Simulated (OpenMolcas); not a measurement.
# CH3F3SV (V(SMe)F3): a chain of runs, part 2 of 3

OpenMolcas 26.06. Earlier steps stand in the parts before.

## (4) The excited states at PC-NEVPT2(5,8)/ANO-RCC-VDZP (DKH2, RICD fitting, pt2 variant QD-PC-NEVPT2, 10 states averaged) (run 5)

Input file step5.inp:

```
&gateway
  coord
  9
  angstrom
  V       -0.286810       0.711580      -1.383930
  S       -0.432960       0.817000       0.819130
  C        0.336760      -0.772320       1.259050
  H       -0.267090      -1.580210       0.844580
  H        0.353600      -0.837150       2.344030
  H        1.353690      -0.794050       0.866650
  F        1.335260       0.877070      -1.518770
  F       -1.151780       2.181300      -1.618380
  F       -1.240660      -0.603220      -1.612340
  basis
  ANO-RCC-VDZP
  group
  NoSym
  ricd

&seward

&rasscf
  fileorb
  $CurrDir/step2.RasOrb
  spin
  2
  nactel
  5 0 0
  inactive
  35
  ras2
  8
  ciroot
  10 10 1
  orblisting
  Few

&caspt2
  pc-nevpt2
  multistate
  all

&rassi
  nrofjobiphs
  1 all
  iphnames
  JOBMIX
  ejob
```

Command:

```console
$ export MOLCAS_MEM=1860
$ pymolcas step5.inp > step5.log
```

What it wrote:

```text
--- Start Module: gateway ---

                                              &GATEWAY

                       available to each process: 1.9 GB of memory, 1 thread

++    Symmetry information:
      ---------------------

                    Character Table for C1

                             E
                    a        1  x, y, xy, Rz, z, xz, Ry, yz, Rx, I
--

++    Basis set information:
      ----------------------

      Basis set label: V.ANO-RCC...5S4P2D1F.

      Electronic valence basis set:
      ------------------
      Associated Effective Charge  23.000000 au
      Associated Actual Charge     23.000000 au
      Nuclear Model: Point charge

      Shell  nPrim  nBasis  Cartesian Spherical Contaminant
         s      21       5        X
         p      15       4        X
         d      10       2                 X
         f       6       1                 X

      Basis set label: S.ANO-RCC...4S3P1D.

      Electronic valence basis set:
      ------------------
      Associated Effective Charge  16.000000 au
      Associated Actual Charge     16.000000 au
      Nuclear Model: Point charge

      Shell  nPrim  nBasis  Cartesian Spherical Contaminant
         s      17       4        X
         p      12       3        X
         d       5       1                 X

      Basis set label: C.ANO-RCC...3S2P1D.

      Electronic valence basis set:
      ------------------
      Associated Effective Charge   6.000000 au
      Associated Actual Charge      6.000000 au
      Nuclear Model: Point charge

      Shell  nPrim  nBasis  Cartesian Spherical Contaminant
         s      14       3        X
         p       9       2        X
         d       4       1                 X

      Basis set label: H.ANO-RCC...2S1P.

      Electronic valence basis set:
      ------------------
      Associated Effective Charge   1.000000 au
      Associated Actual Charge      1.000000 au
      Nuclear Model: Point charge

      Shell  nPrim  nBasis  Cartesian Spherical Contaminant
         s       8       2        X
         p       4       1        X

      Basis set label: F.ANO-RCC...3S2P1D.

      Electronic valence basis set:
      ------------------
      Associated Effective Charge   9.000000 au
      Associated Actual Charge      9.000000 au
      Nuclear Model: Point charge

      Shell  nPrim  nBasis  Cartesian Spherical Contaminant
         s      14       3        X
         p       9       2        X
         d       4       1                 X
--

++    Molecular structure info:
      -------------------------

                    ************************************************
                    **** Cartesian Coordinates / bohr, angstrom ****
                    ************************************************

     Center  Label                x              y              z                     x              y              z
        1      V1              -0.541992       1.344691      -2.615249             -0.286810       0.711580      -1.383930
        2      S2              -0.818176       1.543906       1.547931             -0.432960       0.817000       0.819130
        3      C3               0.636384      -1.459473       2.379260              0.336760      -0.772320       1.259050
[... 5 lines of this table left out ...]
        9      F9              -2.344508      -1.139921      -3.046881             -1.240660      -0.603220      -1.612340

                    ***************************************
                    *    InterNuclear Distances / bohr    *
                    ***************************************

               1 V1            2 S2            3 C3            4 H4            5 H5            6 H6
    1 V1       0.000000
    2 S2       4.177084        0.000000
    3 C3       5.847822        3.439061        0.000000
    4 H4       6.040904        4.541156        2.060674        0.000000
[... 4 lines of this table left out ...]
    9 F9       3.099785        5.535785        6.199261        5.324470        8.072748        6.790525

               7 F7            8 F8            9 F9
    7 F7       0.000000
    8 F8       5.310200        0.000000
    9 F9       5.617091        5.264672        0.000000

                    *******************************************
                    *    InterNuclear Distances / angstrom    *
                    *******************************************

               1 V1            2 S2            3 C3            4 H4            5 H5            6 H6
    1 V1       0.000000
    2 S2       2.210418        0.000000
    3 C3       3.094534        1.819873        0.000000
    4 H4       3.196709        2.403076        1.090462        0.000000
[... 4 lines of this table left out ...]
    9 F9       1.640335        2.929411        3.280507        2.817588        4.271914        3.593391

               7 F7            8 F8            9 F9
    7 F7       0.000000
    8 F8       2.810037        0.000000
    9 F9       2.972436        2.785945        0.000000

                    **************************************
                    *    Valence Bond Angles / degree    *
                    **************************************
                          Atom centers                 Phi
                      4 H4       3 C3       5 H5       110.11
                      4 H4       3 C3       6 H6       111.40
                      5 H5       3 C3       6 H6       110.10
--

            Nuclear Potential Energy            526.11034782 au

--- Stop Module: gateway /rc=_RC_ALL_IS_WELL_ ---
--- Module gateway spent 4 seconds ---

--- Start Module: seward ---

                                              &SEWARD

[... 134 lines left out ...]
      Convergence after  8 iterations
[... 12 lines left out ...]
      conf/sym  11111111     Coeff  Weight
[... 15 lines left out ...]
      printout of CI-coefficients larger than  0.05 for root  3
[... 9 lines left out ...]
      energy=   -1685.185255
[... 9 lines left out ...]
      conf/sym  11111111     Coeff  Weight
[... 15 lines left out ...]
      printout of CI-coefficients larger than  0.05 for root  7
[... 9 lines left out ...]
      energy=   -1685.146115
[... 9 lines left out ...]
      conf/sym  11111111     Coeff  Weight
[... 15 lines left out ...]
      Natural orbitals and occupation numbers for root  1
[... 11 lines left out ...]
      Natural orbitals and occupation numbers for root  5
[... 11 lines left out ...]
      Natural orbitals and occupation numbers for root  9
[... 13 lines left out ...]
      RASSCF energy for state 10                  -1685.13613498
[... 14 lines left out ...]
::    RASSCF root number  3 Total energy:  -1685.18880223
[... 3 lines left out ...]
::    RASSCF root number  7 Total energy:  -1685.15856455
[... 47 lines left out ...]
      Von Neumann Entropy (Root   1) =  1.52478
[... 235 lines left out ...]
      Von Neumann Entropy (Root   3) =  1.92574
[... 167 lines left out ...]
  FINAL PC-NEVPT2 RESULT:
[... 13 lines left out ...]
  FINAL SC-NEVPT2 RESULT:
[... 34 lines left out ...]
 Compute H0 matrices for state    5
[... 22 lines left out ...]
      Reference weight:           0.74954
[... 13 lines left out ...]
      Reference weight:           0.75817
[... 48 lines left out ...]
      Total energy:           -1686.3485249436
[... 13 lines left out ...]
      Total energy:           -1686.3373097455
[... 47 lines left out ...]
      Reference energy:       -1685.1585645502
[... 13 lines left out ...]
      Reference energy:       -1685.1585645502
[... 48 lines left out ...]
  FINAL PC-NEVPT2 RESULT:
[... 13 lines left out ...]
  FINAL SC-NEVPT2 RESULT:
[... 34 lines left out ...]
 Compute H0 matrices for state    9
[... 22 lines left out ...]
      Reference weight:           0.75069
[... 13 lines left out ...]
      Reference weight:           0.75779
[... 48 lines left out ...]
      Total energy:           -1686.3182063501
[... 13 lines left out ...]
      Total energy:           -1686.3073191058
[... 26 lines left out ...]
::    PC-NEVPT2 Root  3     Total energy:  -1686.37300580
[... 3 lines left out ...]
::    PC-NEVPT2 Root  7     Total energy:  -1686.34058715
[... 29 lines left out ...]
::    QD-PC-NEVPT2 Root  1     Total energy:  -1686.43288471
[... 3 lines left out ...]
::    QD-PC-NEVPT2 Root  5     Total energy:  -1686.36580541
[... 3 lines left out ...]
::    QD-PC-NEVPT2 Root  9     Total energy:  -1686.32315665
[... 31 lines left out ...]
::    QD-SC-NEVPT2 Root  3     Total energy:  -1686.36272373
[... 3 lines left out ...]
::    QD-SC-NEVPT2 Root  7     Total energy:  -1686.32824714
[... 25 lines left out ...]
        Conf  SGUGA info        Occupation    Coefficient         Weight
[... 53 lines left out ...]
        Conf  SGUGA info        Occupation    Coefficient         Weight
[... 51 lines left out ...]
        Conf  SGUGA info        Occupation    Coefficient         Weight
[... 108 lines left out ...]
::    RASSI State    2     Total energy:   -1686.37534500159791
[... 3 lines left out ...]
::    RASSI State    6     Total energy:   -1686.34834403474315
[... 3 lines left out ...]
::    RASSI State   10     Total energy:   -1686.31684146687803
[... 1 line left out ...]
      ****************************************************************************************************
      *                                         Spin-free section                                        *
      *                 Note: index according to input order, order according to energy.                 *
      ****************************************************************************************************

  SPIN-FREE ENERGIES:
  (Shifted by EMIN (a.u.) =      -1686.4328847098)

 SF State       Relative EMIN(au)   Rel lowest level(eV)    D:o, cm**(-1)

     1             0.0000000000        0.0000000000              0.0000
     2             0.0575397082        1.5657352252          12628.5063
     3             0.0598948443        1.6298217426          13145.3989
[... 6 lines of this table left out ...]
    10             0.1160432430        3.1576975052          25468.5480

++ Dipole transition strengths (spin-free states):
   -----------------------------------------------
     for osc. strength at least  1.00000000E-05

      From   To        Osc. strength     Einstein coefficients Ax, Ay, Az (sec-1)    Total A (sec-1)
     -----------------------------------------------------------------------------------------------
         1    2       2.51013712E-04  2.85957460E+03  2.33513407E+04  4.91075450E+02  2.67019907E+04
         1    3       4.79816583E-05  3.28147542E+03  2.21822194E+03  3.08105430E+01  5.53050790E+03
         1    4       2.47738384E-04  2.26660403E+02  2.08728710E+03  3.17628268E+04  3.40767743E+04
[... 21 lines of this table left out ...]
         8   10       2.91088164E-05  1.45950666E+02  4.16061534E+01  3.10953933E+00  1.90666358E+02
     -----------------------------------------------------------------------------------------------
--

++ Velocity transition strengths (spin-free states):
   -------------------------------------------------
     for osc. strength at least  1.00000000E-05

      From   To        Osc. strength     Einstein coefficients Ax, Ay, Az (sec-1)    Total A (sec-1)
     -----------------------------------------------------------------------------------------------
         1    2       8.91110827E-04  7.58001403E+03  8.71349406E+04  7.84046973E+01  9.47933593E+04
         1    3       2.18439119E-04  1.85256509E+04  6.01904465E+03  6.33243656E+02  2.51779392E+04
         1    4       7.28588480E-04  1.10263836E+03  7.67436691E+03  9.14413977E+04  1.00218403E+05
[... 41 lines of this table left out ...]
         9   10       2.39860033E-04  2.66407105E+02  4.00271436E+01  9.21437545E-01  3.07355686E+02
     -----------------------------------------------------------------------------------------------
--

++ Length and velocity gauge comparison (spin-free states):
   --------------------------------------------------------

 --------------------------------------------------
 A comparison between the dipole oscillator strengths in
 length and velocity gauge will be performed

     All dipole oscillator differences above the tolerance of   1.00000000E-01  will be printed

 Due to basis set deficiency these oscillator may be problematic

 The tolerance is defined as ABS(1-O_l/O_v)
 O_l : dipole oscillator strength in length gauge
 O_p : dipole oscillator strength in velocity gauge
 --------------------------------------------------

  Problematic transitions have been found

      From   To       Difference (%) Osc. st. (len.) Osc. st. (vel.)
     ---------------------------------------------------------------
         1    2            71.831370  2.51013712E-04  8.91110827E-04
         1    3            78.034311  4.79816583E-05  2.18439119E-04
         1    4            65.997488  2.47738384E-04  7.28588480E-04
[... 4 lines of this table left out ...]
         1    9            29.442853  1.30178643E-04  1.00568429E-04
         1   10      --------------- below threshold  2.93697957E-05
         2    3      --------------- below threshold  4.28736919E-04
         2    4      --------------- below threshold  8.67574629E-04
         2    5      --------------- below threshold  3.16421318E-04
         2    6            60.751912  2.81201765E-05  7.16472515E-05
         2    7      --------------- below threshold  4.17408703E-04
         2    8            46.747355  4.99670192E-05  9.38301171E-05
         2    9            90.470148  3.37262989E-05  3.53901616E-04
         2   10            82.804005  7.17264400E-05  4.17111300E-04
         3    4      --------------- below threshold  4.92002528E-03
         3    5      --------------- below threshold  2.30707406E-04
         3    6      --------------- below threshold  1.82587759E-04
         3    7            58.227819  5.90481767E-05  1.41357659E-04
         3    8            47.471250  1.80472530E-04  3.43569057E-04
         3    9            89.701208  3.21356569E-04  3.12033265E-03
         3   10            88.609656  1.51022710E-04  1.32588366E-03
         4    5      --------------- below threshold  2.80226362E-03
         4    6      --------------- below threshold  2.05666601E-05
         4    7            32.968554  1.01802725E-04  7.65615041E-05
         4    8            71.367638  6.50432840E-05  2.27167018E-04
         4    9            90.561591  3.48882720E-04  3.69641452E-03
         4   10            93.350953  3.52280469E-04  5.29821003E-03
         5    6      --------------- below threshold  1.33882181E-03
         5    7      --------------- below threshold  2.89366039E-05
         5    8            82.672314  2.37606257E-05  1.37125209E-04
         5    9            93.914077  1.22514521E-04  2.01308028E-03
         5   10      --------------- below threshold  3.66209404E-05
         6    7      --------------- below threshold  2.10454662E-03
         6    8      --------------- below threshold  7.62540743E-04
         6    9      --------------- below threshold  6.43989561E-04
         6   10      --------------- below threshold  1.40054060E-04
         7    8            93.525130  3.62107953E-05  5.59251322E-04
         7    9      --------------- below threshold  4.20796488E-03
         7   10            98.745892  7.77112969E-05  6.19653785E-03
         8    9      --------------- below threshold  1.12011995E-02
         8   10            99.768309  2.91088164E-05  1.25636215E-02
         9   10      --------------- below threshold  2.39860033E-04
     ---------------------------------------------------------------

 Number of problematic transitions =                    45

--

 Electric-dipole - electric-octupole not included
 Electric-dipole - magnetic-quadrupole not included

      ****************************************************************************************************
      *                                    Special properties section                                    *
      ****************************************************************************************************

--- Stop Module: rassi /rc=_RC_ALL_IS_WELL_ ---

.##################.
.# Happy landing! #.
.##################.

    Timing: Wall=104.02 User=98.81 System=5.10
```

It took 1.7 min on 1 thread of Intel Xeon at 2.80GHz (Skylake/Cascade Lake), shared host; peak memory 0.18 GiB.

The roots found:

```
excited state  energy (eV)  strength
            1        1.566    0.0003
            2        1.630    0.0000
            3        1.780    0.0002
            4        1.825    0.0003
            5        2.300    0.0008
            6        2.427    0.0002
            7        2.769    0.0000
            8        2.986    0.0001
            9        3.158    0.0000
```

Runs 6 to 10 aren't shown in full; the table further down has their settings and results.

(Continued in part 3 of 3.)
